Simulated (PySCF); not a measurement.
# C2H5F3OSi: core binding energies at several levels of theory, part 3 of 4

PySCF 2.14.0. Atoms count from 0.

**7. X-ray photoelectron lines: HF, X2C**

What the job is given:

```
{"job": {"kind": "xps", "xc": "HF"}, "charge": 0, "multiplicity": 1}
C      2.169967    -0.051856    -0.036730
O      0.797946    -0.336252    -0.084701
Si    -0.393584     0.399444     0.788467
C     -2.035823    -0.380020     0.156047
F     -2.112896    -1.694746     0.397155
F     -2.207453    -0.203182    -1.159602
F     -3.077932     0.201188     0.776713
H      2.690840    -0.724385    -0.733517
H      2.384670     0.988771    -0.339876
H      2.590399    -0.213041     0.972317
H     -0.462330     1.867550     0.534796
H     -0.290572     0.124527     2.250323
```

Method: delta-SCF UKS HF, pcX-2 on the ionised atom, pcseg-1 elsewhere, spin-free X2C.

Log:

```text
ground state, core basis on atom 0 (C), 158 functions
  cycle   1  E = -741.32524186  |g| = 9.68e-01
  cycle   2  E = -741.47554470  |g| = 5.78e-01
  cycle   3  E = -741.53331565  |g| = 7.51e-02
  cycle   4  E = -741.53510894  |g| = 2.26e-02
  cycle   5  E = -741.53528883  |g| = 5.55e-03
  cycle   6  E = -741.53529961  |g| = 2.29e-03
  cycle   7  E = -741.53530124  |g| = 5.01e-04
  cycle   8  E = -741.53530135  |g| = 1.34e-04
  E(ground) = -741.53530135 Eh
hole in C 1s of atom 0
  cycle   1  E = -730.22880115  |g| = 1.48e+00
  cycle   2  E = -730.58652411  |g| = 7.44e-01
  cycle   3  E = -730.75997106  |g| = 1.18e-01
  cycle   4  E = -730.76533883  |g| = 3.72e-02
  cycle   5  E = -730.76612550  |g| = 1.81e-02
  cycle   6  E = -730.76668672  |g| = 1.08e-02
  cycle   7  E = -730.76702058  |g| = 3.57e-03
  cycle   8  E = -730.76705371  |g| = 1.34e-03
  cycle   9  E = -730.76705644  |g| = 7.23e-04
  cycle  10  E = -730.76705728  |g| = 3.60e-04
  E(ion) = -730.76705728 Eh   <S^2> = 0.7931   hole on atom = 1.000   binding energy = 293.019 eV
ground state, core basis on atom 1 (O), 158 functions
  cycle   1  E = -741.57104426  |g| = 3.94e-02
  cycle   2  E = -741.57119106  |g| = 8.86e-03
  cycle   3  E = -741.57120212  |g| = 5.23e-03
  cycle   4  E = -741.57120645  |g| = 5.52e-04
  cycle   5  E = -741.57120660  |g| = 2.03e-04
  E(ground) = -741.57120660 Eh
hole in O 1s of atom 1
  cycle   1  E = -720.98342392  |g| = 2.21e+00
  cycle   2  E = -721.50792003  |g| = 1.17e+00
  cycle   3  E = -721.79674201  |g| = 1.04e-01
  cycle   4  E = -721.79979557  |g| = 2.05e-02
  cycle   5  E = -721.80012582  |g| = 1.09e-02
  cycle   6  E = -721.80024242  |g| = 4.47e-03
  cycle   7  E = -721.80026253  |g| = 1.51e-03
  cycle   8  E = -721.80026455  |g| = 4.98e-04
  E(ion) = -721.80026455 Eh   <S^2> = 0.7682   hole on atom = 1.000   binding energy = 537.995 eV
ground state, core basis on atom 2 (Si), 169 functions
  cycle   1  E = -741.61055072  |g| = 8.44e-02
  cycle   2  E = -741.61096530  |g| = 3.00e-02
  cycle   3  E = -741.61109847  |g| = 1.14e-02
  cycle   4  E = -741.61112304  |g| = 8.99e-04
  cycle   5  E = -741.61112347  |g| = 3.01e-04
  E(ground) = -741.61112347 Eh
hole in Si 1s of atom 2
  cycle   1  E = -672.61757863  |g| = 4.32e+00
  cycle   2  E = -673.55819062  |g| = 9.98e-01
  cycle   3  E = -673.65003924  |g| = 1.10e-01
  cycle   4  E = -673.65306035  |g| = 4.85e-02
  cycle   5  E = -673.65394271  |g| = 8.28e-03
  cycle   6  E = -673.65399987  |g| = 3.54e-03
  cycle   7  E = -673.65401842  |g| = 1.77e-03
  cycle   8  E = -673.65402524  |g| = 9.06e-04
  cycle   9  E = -673.65402704  |g| = 4.53e-04
  E(ion) = -673.65402704 Eh   <S^2> = 0.7544   hole on atom = 1.000   binding energy = 1849.207 eV
hole in Si 2p of atom 2
  cycle   1  E = -737.33254454  |g| = 1.21e+00
  cycle   2  E = -737.61293781  |g| = 3.95e-01
  cycle   3  E = -737.63951653  |g| = 5.22e-02
  cycle   4  E = -737.64047946  |g| = 2.62e-02
  cycle   5  E = -737.64081676  |g| = 7.43e-03
  cycle   6  E = -737.64089372  |g| = 3.80e-03
  cycle   7  E = -737.64092247  |g| = 1.75e-03
  cycle   8  E = -737.64092924  |g| = 7.81e-04
  cycle   9  E = -737.64093040  |g| = 3.10e-04
  E(ion) = -737.64093040 Eh   <S^2> = 0.7597   hole on atom = 1.002   binding energy = 108.034 eV
  2p3/2 = 107.845 eV   2p1/2 = 108.440 eV
ground state, core basis on atom 3 (C), 158 functions
  cycle   1  E = -741.55091966  |g| = 4.55e-02
  cycle   2  E = -741.55119260  |g| = 1.28e-02
  cycle   3  E = -741.55121664  |g| = 5.84e-03
  cycle   4  E = -741.55122282  |g| = 7.53e-04
  cycle   5  E = -741.55122307  |g| = 2.91e-04
  E(ground) = -741.55122307 Eh
hole in C 1s of atom 3
  cycle   1  E = -730.06397657  |g| = 1.48e+00
  cycle   2  E = -730.35095101  |g| = 9.02e-01
  cycle   3  E = -730.58038906  |g| = 1.96e-01
  cycle   4  E = -730.59369406  |g| = 4.52e-02
  cycle   5  E = -730.59498347  |g| = 2.12e-02
  cycle   6  E = -730.59574218  |g| = 1.37e-02
  cycle   7  E = -730.59631077  |g| = 7.05e-03
  cycle   8  E = -730.59645573  |g| = 3.23e-03
  cycle   9  E = -730.59647447  |g| = 9.56e-04
  cycle  10  E = -730.59647598  |g| = 3.87e-04
  E(ion) = -730.59647598 Eh   <S^2> = 0.8088   hole on atom = 1.000   binding energy = 298.094 eV
ground state, core basis on atom 4 (F), 158 functions
  cycle   1  E = -741.58961648  |g| = 4.10e-02
  cycle   2  E = -741.58972645  |g| = 1.03e-02
  cycle   3  E = -741.58973975  |g| = 5.16e-03
  cycle   4  E = -741.58974356  |g| = 6.96e-04
  cycle   5  E = -741.58974380  |g| = 2.12e-04
  E(ground) = -741.58974380 Eh
hole in F 1s of atom 4
  cycle   1  E = -715.23473544  |g| = 2.56e+00
  cycle   2  E = -715.89482704  |g| = 1.17e+00
  cycle   3  E = -716.11691531  |g| = 9.36e-02
  cycle   4  E = -716.11915351  |g| = 2.86e-02
  cycle   5  E = -716.11947301  |g| = 1.25e-02
  cycle   6  E = -716.11957974  |g| = 3.89e-03
  cycle   7  E = -716.11959309  |g| = 1.29e-03
  cycle   8  E = -716.11959520  |g| = 5.63e-04
  cycle   9  E = -716.11959581  |g| = 2.16e-04
  E(ion) = -716.11959581 Eh   <S^2> = 0.7619   hole on atom = 1.000   binding energy = 693.078 eV
```

Run time: 36 s. Hardware: 1 thread of Arm Neoverse V1, shared host; peak memory 0.71 GiB.

Binding energies by hole, beside the orbital energy of the ground state; the difference holds orbital relaxation and, for a density functional, its self-interaction error:

```tsv
hole	stands for	environment	ΔSCF (eV; 2p as the shell's mean)	−ε (eV)	⟨S²⟩
C1s on C0	C0	methyl carbon bonded to O	293.02	307.7	0.793
O1s on O1	O1	oxygen bonded to C, Si	537.99	560.2	0.768
Si1s on Si2	Si2	silicon bonded to C, O, 2 H	1849.21	1877.4	0.754
Si2p on Si2	Si2	silicon bonded to C, O, 2 H	108.04	116.4	0.760
C1s on C3	C3	CF3 carbon	298.09	312.6	0.809
F1s on F4	F4, F5, F6	fluorine of a CF3 group	693.08	717.2	0.762
```

Each hole run stands for the others of its class of like atoms.

With the spin-orbit splitting: Si2 2p3/2 107.85, 2p1/2 108.44 eV. The table gives each 2p level as the mean over the whole 2p shell (two parts 2p3/2, one part 2p1/2), which differs a little from the single hole in the log.

**8. X-ray photoelectron lines: SCAN, X2C**

The job, as its differences from that of step 7:

```diff
@@ -1,2 +1,2 @@
-{"job": {"kind": "xps", "xc": "HF"}, "charge": 0, "multiplicity": 1}
+{"job": {"kind": "xps", "basis": "pcX-1"}, "charge": 0, "multiplicity": 1}
 C      2.169967    -0.051856    -0.036730
```

With the program's defaults for keys left out, this is: delta-SCF UKS SCAN, pcX-1 on the ionised atom, pcseg-1 elsewhere, spin-free X2C.

Log:

```text
ground state, core basis on atom 0 (C), 137 functions
  cycle   1  E = -743.98709033  |g| = 9.32e-01
  cycle   2  E = -743.55181743  |g| = 1.80e+00
  cycle   3  E = -744.13621291  |g| = 1.46e-01
  cycle   4  E = -744.13876913  |g| = 9.81e-02
  cycle   5  E = -744.14042184  |g| = 1.22e-02
  cycle   6  E = -744.14044692  |g| = 3.87e-03
  cycle   7  E = -744.14044715  |g| = 2.04e-03
  cycle   8  E = -744.14044896  |g| = 3.27e-04
  E(ground) = -744.16922876 Eh
hole in C 1s of atom 0
  cycle   1  E = -732.83279991  |g| = 1.49e+00
  cycle   2  E = -730.67266346  |g| = 2.36e+00
  cycle   3  E = -733.11557286  |g| = 7.76e-01
  cycle   4  E = -733.31004399  |g| = 4.19e-01
  cycle   5  E = -733.36824085  |g| = 1.34e-01
  cycle   6  E = -733.37450091  |g| = 3.67e-02
  cycle   7  E = -733.37500026  |g| = 1.20e-02
  cycle   8  E = -733.37504832  |g| = 5.94e-03
  cycle   9  E = -733.37506297  |g| = 1.95e-03
  cycle  10  E = -733.37506674  |g| = 8.46e-04
  cycle  11  E = -733.37506768  |g| = 3.05e-04
  E(ion) = -733.40372907 Eh   <S^2> = 0.7711   hole on atom = 1.000   binding energy = 292.944 eV
ground state, core basis on atom 1 (O), 137 functions
  cycle   1  E = -744.14305374  |g| = 4.14e-02
  cycle   2  E = -744.14279768  |g| = 4.84e-02
  cycle   3  E = -744.14339812  |g| = 7.06e-03
  cycle   4  E = -744.14340073  |g| = 6.65e-03
  cycle   5  E = -744.14340791  |g| = 3.60e-04
  E(ground) = -744.16990707 Eh
hole in O 1s of atom 1
  cycle   1  E = -723.52931219  |g| = 2.22e+00
  cycle   2  E = -723.05370303  |g| = 2.19e+00
  cycle   3  E = -724.28279770  |g| = 4.34e-01
  cycle   4  E = -724.32382766  |g| = 2.28e-01
  cycle   5  E = -724.33972166  |g| = 7.38e-02
  cycle   6  E = -724.34142427  |g| = 1.30e-02
  cycle   7  E = -724.34148366  |g| = 5.59e-03
  cycle   8  E = -724.34149469  |g| = 2.11e-03
  cycle   9  E = -724.34149520  |g| = 8.20e-04
  cycle  10  E = -724.34149529  |g| = 1.64e-04
  E(ion) = -724.36977395 Eh   <S^2> = 0.7614   hole on atom = 1.000   binding energy = 538.789 eV
ground state, core basis on atom 2 (Si), 149 functions
  cycle   1  E = -744.23753648  |g| = 1.82e-01
  cycle   2  E = -744.23757791  |g| = 3.77e-02
  cycle   3  E = -744.23747385  |g| = 3.70e-02
  cycle   4  E = -744.23767191  |g| = 1.27e-02
  cycle   5  E = -744.23769832  |g| = 1.48e-03
  cycle   6  E = -744.23769885  |g| = 3.21e-04
  E(ground) = -744.22507719 Eh
hole in Si 1s of atom 2
  cycle   1  E = -675.26760224  |g| = 4.35e+00
  cycle   2  E = -675.38180664  |g| = 2.13e+00
  cycle   3  E = -675.93268116  |g| = 8.97e-01
  cycle   4  E = -676.24498636  |g| = 4.32e-01
  cycle   5  E = -676.30222576  |g| = 1.54e-01
  cycle   6  E = -676.31230434  |g| = 5.04e-02
  cycle   7  E = -676.31300850  |g| = 2.04e-02
  cycle   8  E = -676.31314830  |g| = 5.78e-03
  cycle   9  E = -676.31316313  |g| = 1.47e-03
  cycle  10  E = -676.31316234  |g| = 8.17e-04
  cycle  11  E = -676.31316338  |g| = 1.65e-04
  E(ion) = -676.31076606 Eh   <S^2> = 0.7523   hole on atom = 1.000   binding energy = 1848.043 eV
hole in Si 2p of atom 2
  cycle   1  E = -739.92470848  |g| = 1.23e+00
  cycle   2  E = -739.81242660  |g| = 1.10e+00
  cycle   3  E = -740.17234158  |g| = 3.94e-01
  cycle   4  E = -740.22893675  |g| = 1.38e-01
  cycle   5  E = -740.23494326  |g| = 5.40e-02
  cycle   6  E = -740.23607335  |g| = 1.99e-02
  cycle   7  E = -740.23620951  |g| = 5.06e-03
  cycle   8  E = -740.23621779  |g| = 1.69e-03
  cycle   9  E = -740.23621853  |g| = 5.07e-04
  cycle  10  E = -740.23621843  |g| = 2.05e-04
  E(ion) = -740.23648404 Eh   <S^2> = 0.7514   hole on atom = 1.002   binding energy = 108.535 eV
  2p3/2 = 108.291 eV   2p1/2 = 108.913 eV
ground state, core basis on atom 3 (C), 137 functions
  cycle   1  E = -744.13724676  |g| = 5.00e-02
  cycle   2  E = -744.13710316  |g| = 5.65e-02
  cycle   3  E = -744.13782663  |g| = 1.26e-02
  cycle   4  E = -744.13785488  |g| = 4.73e-03
  cycle   5  E = -744.13785815  |g| = 1.16e-03
  cycle   6  E = -744.13785986  |g| = 4.72e-04
  E(ground) = -744.16575500 Eh
hole in C 1s of atom 3
  cycle   1  E = -732.66212210  |g| = 1.50e+00
  cycle   2  E = -724.99731930  |g| = 3.49e+00
  cycle   3  E = -732.78253470  |g| = 9.60e-01
  cycle   4  E = -733.08802016  |g| = 5.46e-01
  cycle   5  E = -733.18907616  |g| = 1.79e-01
  cycle   6  E = -733.19757993  |g| = 8.97e-02
  cycle   7  E = -733.20043674  |g| = 2.83e-02
  cycle   8  E = -733.20067722  |g| = 9.35e-03
  cycle   9  E = -733.20072020  |g| = 2.26e-03
  cycle  10  E = -733.20072175  |g| = 1.44e-03
  cycle  11  E = -733.20072436  |g| = 7.18e-04
  cycle  12  E = -733.20072383  |g| = 1.78e-04
  E(ion) = -733.23189863 Eh   <S^2> = 0.7709   hole on atom = 1.000   binding energy = 297.525 eV
ground state, core basis on atom 4 (F), 137 functions
  cycle   1  E = -744.13806560  |g| = 5.07e-02
  cycle   2  E = -744.13767024  |g| = 6.19e-02
  cycle   3  E = -744.13843175  |g| = 1.30e-02
  cycle   4  E = -744.13845326  |g| = 5.06e-03
  cycle   5  E = -744.13845835  |g| = 7.28e-04
  cycle   6  E = -744.13845852  |g| = 2.89e-04
  E(ground) = -744.16983496 Eh
hole in F 1s of atom 4
  cycle   1  E = -717.76017673  |g| = 2.57e+00
  cycle   2  E = -716.11129665  |g| = 2.58e+00
  cycle   3  E = -717.98766186  |g| = 1.15e+00
  cycle   4  E = -718.58306076  |g| = 3.79e-01
  cycle   5  E = -718.61549587  |g| = 2.01e-01
  cycle   6  E = -718.62924276  |g| = 5.80e-02
  cycle   7  E = -718.63035103  |g| = 2.42e-02
  cycle   8  E = -718.63053512  |g| = 5.12e-03
  cycle   9  E = -718.63054299  |g| = 1.61e-03
  cycle  10  E = -718.63054500  |g| = 6.32e-04
  cycle  11  E = -718.63054566  |g| = 3.35e-04
  E(ion) = -718.66876013 Eh   <S^2> = 0.7568   hole on atom = 1.000   binding energy = 693.920 eV
```

Run time: 34 s. Hardware: 1 thread of Arm Neoverse V1, shared host; peak memory 0.61 GiB.

The holes in one table. −ε is the ground-state orbital energy:

```tsv
hole	stands for	environment	ΔSCF (eV; 2p as the shell's mean)	−ε (eV)	⟨S²⟩
C1s on C0	C0	methyl carbon bonded to O	292.94	275.3	0.771
O1s on O1	O1	oxygen bonded to C, Si	538.79	516.9	0.761
Si1s on Si2	Si2	silicon bonded to C, O, 2 H	1848.04	1794.6	0.752
Si2p on Si2	Si2	silicon bonded to C, O, 2 H	108.50	97.4	0.751
C1s on C3	C3	CF3 carbon	297.53	279.9	0.771
F1s on F4	F4, F5, F6	fluorine of a CF3 group	693.92	667.3	0.757
```

Each hole run stands for the others of its class of like atoms.

With the spin-orbit splitting: Si2 2p3/2 108.29, 2p1/2 108.91 eV. The table gives each 2p level as the mean over the whole 2p shell (two parts 2p3/2, one part 2p1/2), which differs a little from the single hole in the log.

[end of part 3 of 4]
